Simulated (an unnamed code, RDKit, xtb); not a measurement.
**C3H10BNSi: which of the isomers drawn lies lowest?**

A sample of isomers of C3H10BNSi is drawn. Aim: find which of them has the lowest free energy at 298.15 K, then its properties. The sample is small against all isomers, and the most stable one of this formula need not be in it.

The funnel: GFN2-xTB relaxations, single points with a density functional, relaxations at B3LYP/def2-SVP, harmonic vibrations (at GFN2-xTB), and a last energy at a higher level. All values are calculated.

## Step 1: Candidates

Isomers were taken from a list of plausible structures; this is a sample, not all of them. That gives 14 candidates.

| label | SMILES | spin |
| --- | --- | --- |
| c041 | C=CN([SiH3])BC | singlet |
| c105 | NB1CCC[SiH2]1 | singlet |
| c151 | CB1C[SiH2]CN1 | singlet |
| c247 | [BH3-][N+]#C[SiH2]CC | singlet |
| c372 | [BH3-][NH2+][SiH2]C1=CC1 | singlet |
| c416 | B[C@@H]1CN[SiH2]C1 | singlet |
| c466 | CB(C)[SiH2]C=N | singlet |
| c468 | [BH3-][N+]#CC[SiH2]C | singlet |
| c618 | BN[SiH2]CC=C | singlet |
| c655 | BNC1C[SiH2]C1 | singlet |
| c773 | C=CC[SiH2]BN | singlet |
| c803 | C=CB(N)C[SiH3] | singlet |
| c967 | B[C@H](C=C)[SiH2]N | singlet |
| c979 | B[C@@H]1CCN[SiH2]1 | singlet |

Candidates are built by distance geometry, with a force field where one applies, in up to four conformers (letters a to d).

## Step 2: Search with GFN2-xTB

All 42 starts are relaxed the same way. One of them, c967c (taken from a list of plausible isomers, embedded by distance geometry and UFF), in full:

Contents of start.xyz:

```xyz
16
c967c
C     -0.617152    -1.072257     0.469894
C     -0.021594    -1.017016    -0.922209
C     -0.551117    -0.254079    -1.839913
B     -0.714879    -2.584138     0.989257
N      2.118476    -0.685665     1.630584
Si     0.506076    -0.082858     1.636104
H     -1.717449    -3.073803     1.268234
H      0.243541    -3.288219     1.048647
H     -1.633577    -0.692141     0.471361
H      0.854059    -1.591958    -1.114701
H     -0.082388    -0.229627    -2.831213
H     -1.380350     0.322808    -1.715454
H      0.444484     1.321960     1.183090
H     -0.098089    -0.152833     2.997771
H      2.150624    -1.682478     1.936560
H      2.510427    -0.653017     0.658698
```

Started as:

```sh
$ xtb start.xyz --gfn 2 --opt
```

The program printed, shortened:

```text
* xtb version 6.7.1
[...]
          :  # basis functions                  40          :
[...]
          :  # electrons                        34          :
[...]
          :  Hamiltonian                  GFN2-xTB          :
[...]
          :  net charge                          0          :
          :  unpaired electrons                  0          :
[...]
   *** convergence criteria satisfied after 14 iterations ***
[...]
   *** GEOMETRY OPTIMIZATION CONVERGED AFTER 16 ITERATIONS ***
[...]
   *** convergence criteria satisfied after 3 iterations ***
[...]
         ::                     SUMMARY                     ::
         :::::::::::::::::::::::::::::::::::::::::::::::::::::
         :: total energy             -17.373980608484 Eh    ::
         :: gradient norm              0.000720130306 Eh/a0 ::
         :: HOMO-LUMO gap              3.562204048031 eV    ::
         ::.................................................::
         :: SCC energy               -17.634905077759 Eh    ::
         :: -> isotropic ES            0.047872431208 Eh    ::
         :: -> anisotropic ES          0.008761373758 Eh    ::
         :: -> anisotropic XC          0.008632864092 Eh    ::
         :: -> dispersion             -0.011022127341 Eh    ::
         :: repulsion energy           0.260924469275 Eh    ::
         :: add. restraining           0.000000000000 Eh    ::
         :: total charge               0.000000000000 e     ::
         :::::::::::::::::::::::::::::::::::::::::::::::::::::
[...]
        17        2.0000           -0.3628730              -9.8743 (HOMO)
        18                         -0.2319645              -6.3121 (LUMO)
[...]
     #   Z          covCN         q      C6AA      α(0)
     1   6          3.674    -0.183    24.353     7.072
     2   6          2.926    -0.032    28.804     8.801
     3   6          2.837    -0.108    30.708     9.081
     4   5          2.846     0.225    17.885     7.062
     5   7          2.541    -0.413    30.780     8.239
     6  14          3.628     0.509    97.511    18.945
     7   1          0.938    -0.118     6.240     3.905
     8   1          0.938    -0.119     6.267     3.914
     9   1          0.924     0.021     2.711     2.575
    10   1          0.925     0.015     2.818     2.625
    11   1          0.926     0.022     2.706     2.573
    12   1          0.926     0.022     2.698     2.569
    13   1          0.918    -0.081     4.937     3.475
    14   1          0.919    -0.087     5.127     3.541
[...]
     #   Z sym  total        # sym  WBO       # sym  WBO       # sym  WBO
 ---------------------------------------------------------------------------
     1   6      3.972 --     4      1.132     2      1.058     9      0.961
                             6      0.685
     2   6      3.991 --     3      1.927     1      1.058    10      0.969
     3   6      3.988 --     2      1.927    11      0.977    12      0.977
     4   5      3.260 --     1      1.132     8      0.978     7      0.977
     5   7      3.190 --     6      1.155    15      0.961    16      0.960
     6  14      3.743 --     5      1.155    14      0.878    13      0.874
                             1      0.685
     7   1      0.986 --     4      0.977
     8   1      0.986 --     4      0.978
     9   1      1.000 --     1      0.961
    10   1      1.000 --     2      0.969
    11   1      0.999 --     3      0.977
[...]
molecular dipole:
                 x           y           z       tot (Debye)
 q only:        0.535       0.335       0.472
   full:        0.407      -0.001       0.059       1.045
molecular quadrupole (traceless):
[...]
          | TOTAL ENERGY              -17.373980608484 Eh   |
          | GRADIENT NORM               0.000720130306 Eh/α |
          | HOMO-LUMO GAP               3.562204048031 eV   |
           -------------------------------------------------
[...]
```

## Step 3: What the search left

42 of the 42 relaxations converged; 8 ended on a minimum already found. 34 distinct structures remain, the lowest 22 here:

| label | start | SMILES after | spin | energy (kcal/mol) |
| --- | --- | --- | --- | --- |
| c041a | drawn | C=CN([SiH3])BC | singlet | 0.0 |
| c041c | drawn | C=CN([SiH3])BC | singlet | 0.1 |
| c041b | drawn | C=CN([SiH3])BC | singlet | 1.3 |
| c041d | drawn | C=CN([SiH3])BC | singlet | 1.5 |
| c618b | drawn | BN[SiH2]CC=C | singlet | 6.6 |
| c618a | drawn | BN[SiH2]CC=C | singlet | 7.0 |
| c618c | drawn | BN[SiH2]CC=C | singlet | 7.2 |
| c151b | drawn | CB1C[SiH2]CN1 | singlet | 7.3 |
| c979a | drawn | B[C@@H]1CCN[SiH2]1 | singlet | 8.6 |
| c979b | drawn | B[C@@H]1CCN[SiH2]1 | singlet | 9.7 |
| c655a | drawn | BNC1C[SiH2]C1 | singlet | 11.2 |
| c655b | drawn | BNC1C[SiH2]C1 | singlet | 13.2 |
| c416a | drawn | B[C@@H]1CN[SiH2]C1 | singlet | 13.4 |
| c105b | drawn | NB1CCC[SiH2]1 | singlet | 14.0 |
| c416b | drawn | B[C@@H]1CN[SiH2]C1 | singlet | 15.3 |
| c803b | drawn | C=CB(N)C[SiH3] | singlet | 29.3 |
| c803c | drawn | C=CB(N)C[SiH3] | singlet | 29.6 |
| c803a | drawn | C=CB(N)C[SiH3] | singlet | 29.6 |
| c773b | drawn | C=CC[SiH2]BN | singlet | 33.4 |
| c773d | drawn | C=CC[SiH2]BN | singlet | 33.7 |
| c773a | drawn | C=CC[SiH2]BN | singlet | 33.9 |
| c773c | drawn | C=CC[SiH2]BN | singlet | 34.0 |

## Step 4: Screening with a density functional

A choice of the minima (the low ones first, few conformers of a pattern, up to a cap) and the lowest that fell apart get a single point at r2SCAN-D4/def2-SVP on the tight-binding geometry, and one at HF/STO-3G for comparison. The lowest singlets are also tried as triplets at the same geometry (label ending in t). Within 30 kcal/mol but not screened, among others: c041b, c041d, c618c, c803a. The first, c041a:

Contents of input.yaml:

```yaml
crystal:
  periodic: [false, false, false]
  atoms:
    - {symbol: C, position_ang: [-0.999504, -2.127680, 2.329311]}
    - {symbol: C, position_ang: [-1.466525, -1.165239, 1.546348]}
    - {symbol: C, position_ang: [-2.871240, 0.695827, -0.320502]}
    - {symbol: B, position_ang: [-1.555957, 1.028921, 0.499538]}
    - {symbol: "N", position_ang: [-0.929508, 0.109897, 1.374624]}
    - {symbol: Si, position_ang: [0.529631, 0.518160, 2.278199]}
    - {symbol: H, position_ang: [-1.502493, -3.077338, 2.376749]}
    - {symbol: H, position_ang: [-0.119878, -2.019943, 2.938991]}
    - {symbol: H, position_ang: [-2.356525, -1.352802, 0.963163]}
    - {symbol: H, position_ang: [0.223324, 0.411851, 3.707996]}
    - {symbol: H, position_ang: [1.587945, -0.412462, 1.874940]}
    - {symbol: H, position_ang: [0.891874, 1.886706, 1.933387]}
    - {symbol: H, position_ang: [-1.055685, 2.085032, 0.395787]}
    - {symbol: H, position_ang: [-2.733209, -0.156226, -0.986096]}
    - {symbol: H, position_ang: [-3.705912, 0.447141, 0.335476]}
    - {symbol: H, position_ang: [-3.188391, 1.533846, -0.936058]}
basis:
  gaussian:
    orbitals: def2-SVP
hamiltonian:
  xc: {name: r2SCAN}
  dispersion: d4
scf:
  lower_state_search: "off"
```

Started as:

```sh
$ dft run input.yaml --threads 4 --pin off --max-ram 7830MiB --events-out events.jsonl --progress --plain --runs-dir runs
```

The program printed, shortened:

```text
Warning: RAYON_NUM_THREADS=4 ignored (pool sized by the plan → 4); use --threads N
Functional definition: r2SCAN
  name "r2SCAN"
[...]
1576 factors; their error is unknown
[...]
mean field -13308.08476183 eV, -489.0630944534 hartree, gradient 4.7e-6 eV, S^2 0.000000; 0 other end points of the search recorded, 0 dependent functions left out
reference -13308.08477382 eV, -489.0630948939 hartree; 27, 27 occupied and 111, 111 virtual orbitals, 1576 factors
Total energy: -13308.18325556 eV, -489.0667140311 hartree
Checks for a lower state left out: stability, starts, cluster_reference, orbital_swaps, neighbouring_geometries, increment
```

Run time: 1.7 s. Hardware: 4 threads of Arm Neoverse V1, shared host; peak memory 0.18 GiB.

Relative energies in kcal/mol, each column from its lowest structure that stays in one piece:

| label | SMILES | spin | GFN2-xTB | HF/STO-3G | r2SCAN-D4/def2-SVP |
| --- | --- | --- | --- | --- | --- |
| c151b | CB1C[SiH2]CN1 | singlet | 7.3 | 0.0 | 0.0 |
| c105b | NB1CCC[SiH2]1 | singlet | 14.0 | 18.9 | 12.4 |
| c803b | C=CB(N)C[SiH3] | singlet | 29.3 | 51.1 | 19.1 |
| c803c | C=CB(N)C[SiH3] | singlet | 29.6 | 51.1 | 19.1 |
| c041a | C=CN([SiH3])BC | singlet | 0.0 | 47.7 | 25.7 |
| c618a | BN[SiH2]CC=C | singlet | 7.0 | 48.0 | 26.2 |
| c041c | C=CN([SiH3])BC | singlet | 0.1 | 48.7 | 27.1 |
| c618b | BN[SiH2]CC=C | singlet | 6.6 | 48.3 | 27.7 |
| c655a | BNC1C[SiH2]C1 | singlet | 11.2 | 41.0 | 39.2 |
| c655b | BNC1C[SiH2]C1 | singlet | 13.2 | 43.0 | 40.8 |
| c979a | B[C@@H]1CCN[SiH2]1 | singlet | 8.6 | 51.0 | 43.7 |
| c979b | B[C@@H]1CCN[SiH2]1 | singlet | 9.7 | 51.5 | 44.6 |
| c416a | B[C@@H]1CN[SiH2]C1 | singlet | 13.4 | 55.4 | 49.7 |
| c416b | B[C@@H]1CN[SiH2]C1 | singlet | 15.3 | 56.6 | 52.5 |
| c803bt | C=CB(N)C[SiH3] | triplet | – | – | 107.8 |
| c105bt | NB1CCC[SiH2]1 | triplet | – | – | 116.7 |
| c151bt | CB1C[SiH2]CN1 | triplet | – | – | 139.3 |

Measured from c151b, GFN2-xTB misplaces c416b by 45 kcal/mol against r2SCAN-D4/def2-SVP, so minima dropped on its energies alone could hide the lowest isomer.

## Step 5: Relaxing the best candidates

3 candidates are relaxed at B3LYP/def2-SVP (chosen among the lowest in one piece). The first, c151b:

Contents of input.yaml:

```yaml
crystal:
  periodic: [false, false, false]
  atoms:
    - {symbol: C, position_ang: [-0.955085, 0.852916, 2.185391]}
    - {symbol: C, position_ang: [0.954429, 0.886109, 0.118759]}
    - {symbol: C, position_ang: [0.422028, -1.824362, -0.371699]}
    - {symbol: B, position_ang: [-0.142819, 0.144963, 1.020666]}
    - {symbol: N, position_ang: [-0.327575, -1.183365, 0.697000]}
    - {symbol: Si, position_ang: [1.570922, -0.454194, -1.072771]}
    - {symbol: H, position_ang: [-0.285339, 1.230062, 2.957085]}
    - {symbol: H, position_ang: [-1.669460, 0.189027, 2.669715]}
    - {symbol: H, position_ang: [-1.508798, 1.713771, 1.813345]}
    - {symbol: H, position_ang: [1.759080, 1.299666, 0.727076]}
    - {symbol: H, position_ang: [0.527011, 1.739765, -0.407516]}
    - {symbol: H, position_ang: [2.981298, -0.831463, -0.910581]}
    - {symbol: H, position_ang: [1.278968, -0.211956, -2.491568]}
    - {symbol: H, position_ang: [0.977646, -2.679908, 0.026757]}
    - {symbol: H, position_ang: [-0.269274, -2.222909, -1.121773]}
    - {symbol: H, position_ang: [-0.981661, -1.791912, 1.168305]}
basis:
  gaussian: {orbitals: def2-SVP}
hamiltonian: {xc: {name: B3LYP}}
scf: {lower_state_search: off}
relax: {f_tol: 0.006}
```

Started as:

```sh
$ dft run input.yaml --threads 4 --pin off --max-ram 7830MiB --events-out events.jsonl --progress --plain --runs-dir runs
```

The program printed, shortened:

```text
Warning: RAYON_NUM_THREADS=4 ignored (pool sized by the plan → 4); use --threads N
[...]
Functional definition: B3LYP
  name "B3LYP"
[...]
1540 factors; integrals over basis functions are off by at most 5.9e-4 eV
[...]
mean field -13314.05796995 eV, -489.2826058030 hartree, gradient 2.0e-6 eV, S^2 0.000000; 0 other end points of the search recorded, 0 dependent functions left out
[...]
reference -13314.05825517 eV, -489.2826162847 hartree; 27, 27 occupied and 111, 111 virtual orbitals, 1540 factors
relax step   1: F+E_penalty+E_count = -13314.05796995 eV  Δ(F+E_penalty+E_count) = +0.000e0 eV  max|allowed force component| = 9.836e-1 eV/Å  Δτ_max = 0.0000 Å  (15 SCF iters, accepted)
[...]
relax step   5: F+E_penalty+E_count = -13314.13626350 eV  Δ(F+E_penalty+E_count) = -4.483e-5 eV  max|allowed force component| = 3.469e-2 eV/Å  Δτ_max = 0.0150 Å  (14 SCF iters, accepted)
[...]
Atom 7 at    -1.676354     0.193711     2.696250 Å, force     0.000925     0.000524    -0.000374 eV/Å
Atom 8 at    -1.511969     1.726658     1.800277 Å, force    -0.000557     0.000393    -0.000626 eV/Å
Atom 9 at     1.768462     1.312663     0.747037 Å, force    -0.000269    -0.000238     0.000029 eV/Å
Atom 10 at     0.516634     1.761735    -0.407014 Å, force    -0.000411    -0.000385     0.000299 eV/Å
Atom 11 at     2.993391    -0.819073    -0.910005 Å, force    -0.000318    -0.000552     0.000691 eV/Å
Atom 12 at     1.285987    -0.195063    -2.497340 Å, force    -0.000624    -0.000092     0.000216 eV/Å
Atom 13 at     0.995545    -2.723630    -0.000382 Å, force     0.000559    -0.000527    -0.000662 eV/Å
Atom 14 at    -0.261032    -2.260830    -1.160362 Å, force     0.000322    -0.000427    -0.000738 eV/Å
Atom 15 at    -1.003544    -1.778089     1.192518 Å, force     0.000532    -0.000825    -0.000628 eV/Å
Dipole moment:    -0.131145    -0.191987     0.065588 e Å
Checks for a lower state left out: stability, starts, cluster_reference, orbital_swaps, neighbouring_geometries, increment
```

It took 13 s on 4 threads of Arm Neoverse V1, shared host; peak memory 0.34 GiB.

Energy change by step (eV): 0.0000, -0.0699, -0.0776, -0.0782, -0.0783, -0.0785.

After the run. Bond lengths: C1–B4 1.583 Å, C2–B4 1.605 Å, C3–N5 1.466 Å, B4–N5 1.406 Å, C2–Si6 1.890 Å, C3–Si6 1.925 Å, C1–H7 1.105 Å, C1–H8 1.103 Å, C1–H9 1.105 Å, C2–H10 1.104 Å, C2–H11 1.104 Å, Si6–H12 1.495 Å, Si6–H13 1.495 Å, C3–H14 1.106 Å, C3–H15 1.106 Å, N5–H16 1.017 Å. Some angles: C1–B4–C2 123.9°, C1–B4–N5 121.9°, C2–B4–N5 114.1°, B4–C2–Si6 103.2°, C3–N5–B4 122.6°, N5–C3–Si6 103.0°, C2–Si6–C3 97.1°, B4–C1–H7 110.5°, B4–C1–H8 114.2°, B4–C1–H9 110.6°.

## Step 6: The relaxed candidates

| label | spin | r2SCAN-D4/def2-SVP (kcal/mol) | B3LYP/def2-SVP, relaxed (kcal/mol) | time |
| --- | --- | --- | --- | --- |
| c151b | singlet | 0.0 | 0.0 | 13 s |
| c105b | singlet | 12.4 | 12.2 | 19 s |
| c803b | singlet | 19.1 | 15.5 | 20 s |

c151b: Bond lengths: C1–B4 1.583 Å, C2–B4 1.605 Å, C3–N5 1.466 Å, B4–N5 1.406 Å, C2–Si6 1.890 Å, C3–Si6 1.925 Å, C1–H7 1.105 Å, C1–H8 1.103 Å, C1–H9 1.105 Å, C2–H10 1.104 Å, C2–H11 1.104 Å, Si6–H12 1.495 Å, Si6–H13 1.495 Å, C3–H14 1.106 Å, C3–H15 1.106 Å, N5–H16 1.017 Å. Some angles: C1–B4–C2 123.9°, C1–B4–N5 121.9°, C2–B4–N5 114.1°, B4–C2–Si6 103.2°, C3–N5–B4 122.6°, N5–C3–Si6 103.0°, C2–Si6–C3 97.1°, B4–C1–H7 110.5°, B4–C1–H8 114.2°, B4–C1–H9 110.6°.

c105b: Bond lengths: C1–C2 1.548 Å, C2–C3 1.548 Å, C1–B4 1.595 Å, B4–N5 1.393 Å, C3–Si6 1.917 Å, B4–Si6 2.039 Å, N5–H7 1.016 Å, N5–H8 1.013 Å, C1–H9 1.105 Å, C1–H10 1.111 Å, C2–H11 1.106 Å, C2–H12 1.104 Å, C3–H13 1.106 Å, C3–H14 1.102 Å, Si6–H15 1.501 Å, Si6–H16 1.499 Å. Some angles: C1–C2–C3 110.3°, C2–C1–B4 110.0°, C2–C3–Si6 105.1°, C1–B4–N5 124.3°, C1–B4–Si6 104.5°, N5–B4–Si6 131.2°, C3–Si6–B4 92.2°, C1–C2–H11 108.9°, C1–C2–H12 111.5°, C3–C2–H11 109.0°.

c803b: Bond lengths: C1–C2 1.343 Å, C2–B4 1.576 Å, C3–B4 1.586 Å, B4–N5 1.404 Å, C3–Si6 1.892 Å, C1–H7 1.096 Å, C1–H8 1.097 Å, C2–H9 1.099 Å, N5–H10 1.013 Å, N5–H11 1.013 Å, C3–H12 1.104 Å, C3–H13 1.105 Å, Si6–H14 1.495 Å, Si6–H15 1.494 Å, Si6–H16 1.495 Å. Some angles: C1–C2–B4 125.1°, C2–B4–C3 120.3°, C2–B4–N5 119.5°, C3–B4–N5 120.1°, B4–C3–Si6 112.8°, C1–C2–H9 116.6°, B4–C2–H9 118.2°, C2–C1–H7 122.7°, C2–C1–H8 121.8°, B4–C3–H12 110.8°.

## Step 7: Harmonic analysis of the finalists

The lowest few in one piece go on as finalists. In this search the thermal terms come from GFN2-xTB at its own nearest minimum. The first, c151b:

Contents of start.xyz:

```xyz
16
c151b
C     -0.955058     0.854260     2.186374
C      0.957141     0.898936     0.122829
C      0.414255    -1.863422    -0.380376
B     -0.142110     0.153378     1.022951
N     -0.332497    -1.200283     0.693272
Si     1.549225    -0.459611    -1.049898
H     -0.266706     1.254870     2.952061
H     -1.676354     0.193711     2.696250
H     -1.511969     1.726658     1.800277
H      1.768462     1.312663     0.747037
H      0.516634     1.761735    -0.407014
H      2.993391    -0.819073    -0.910005
H      1.285987    -0.195063    -2.497340
H      0.995545    -2.723630    -0.000382
H     -0.261032    -2.260830    -1.160362
H     -1.003544    -1.778089     1.192518
```

Started as:

```sh
$ xtb start.xyz --gfn 2 --ohess tight
```

The program printed, shortened:

```text
* xtb version 6.7.1
[...]
          :  # basis functions                  40          :
[...]
          :  # electrons                        34          :
[...]
          :  Hamiltonian                  GFN2-xTB          :
[...]
          :  net charge                          0          :
          :  unpaired electrons                  0          :
[...]
   *** convergence criteria satisfied after 14 iterations ***
[...]
   *** GEOMETRY OPTIMIZATION CONVERGED AFTER 7 ITERATIONS ***
[...]
   *** convergence criteria satisfied after 3 iterations ***
[...]
         ::                     SUMMARY                     ::
         :::::::::::::::::::::::::::::::::::::::::::::::::::::
         :: total energy             -17.419900166267 Eh    ::
         :: gradient norm              0.000042465523 Eh/a0 ::
         :: HOMO-LUMO gap              5.344699406076 eV    ::
         ::.................................................::
         :: SCC energy               -17.652794434687 Eh    ::
         :: -> isotropic ES            0.043720197979 Eh    ::
         :: -> anisotropic ES          0.007264082498 Eh    ::
         :: -> anisotropic XC          0.008170552217 Eh    ::
         :: -> dispersion             -0.010158664585 Eh    ::
         :: repulsion energy           0.232894268420 Eh    ::
         :: add. restraining           0.000000000000 Eh    ::
         :: total charge              -0.000000000000 e     ::
         :::::::::::::::::::::::::::::::::::::::::::::::::::::
[...]
        17        2.0000           -0.3724020             -10.1336 (HOMO)
        18                         -0.1759878              -4.7889 (LUMO)
[...]
molecular dipole:
                 x           y           z       tot (Debye)
 q only:        0.246      -0.152      -0.326
   full:       -0.133      -0.314       0.020       0.868
molecular quadrupole (traceless):
[...]
          | TOTAL ENERGY              -17.419900166269 Eh   |
          | TOTAL ENTHALPY            -17.283634596464 Eh   |
          | TOTAL FREE ENERGY         -17.324836479076 Eh   |
          | GRADIENT NORM               0.000042507414 Eh/α |
[...]
```

## Step 8: Zero-point energy and free-energy terms

As xtb prints them, at 298.15 K, with its own treatment of low modes:

| label | SMILES | spin | lowest mode (cm⁻¹) | zero-point (kcal/mol) | G − E (kcal/mol) |
| --- | --- | --- | --- | --- | --- |
| c151b | CB1C[SiH2]CN1 | singlet | 51 | 79.8 | 59.7 |
| c105b | NB1CCC[SiH2]1 | singlet | 75 | 81.2 | 61.7 |
| c803b | C=CB(N)C[SiH3] | singlet | 47 | 76.9 | 55.6 |

(Part 1 of 2 ends here.)
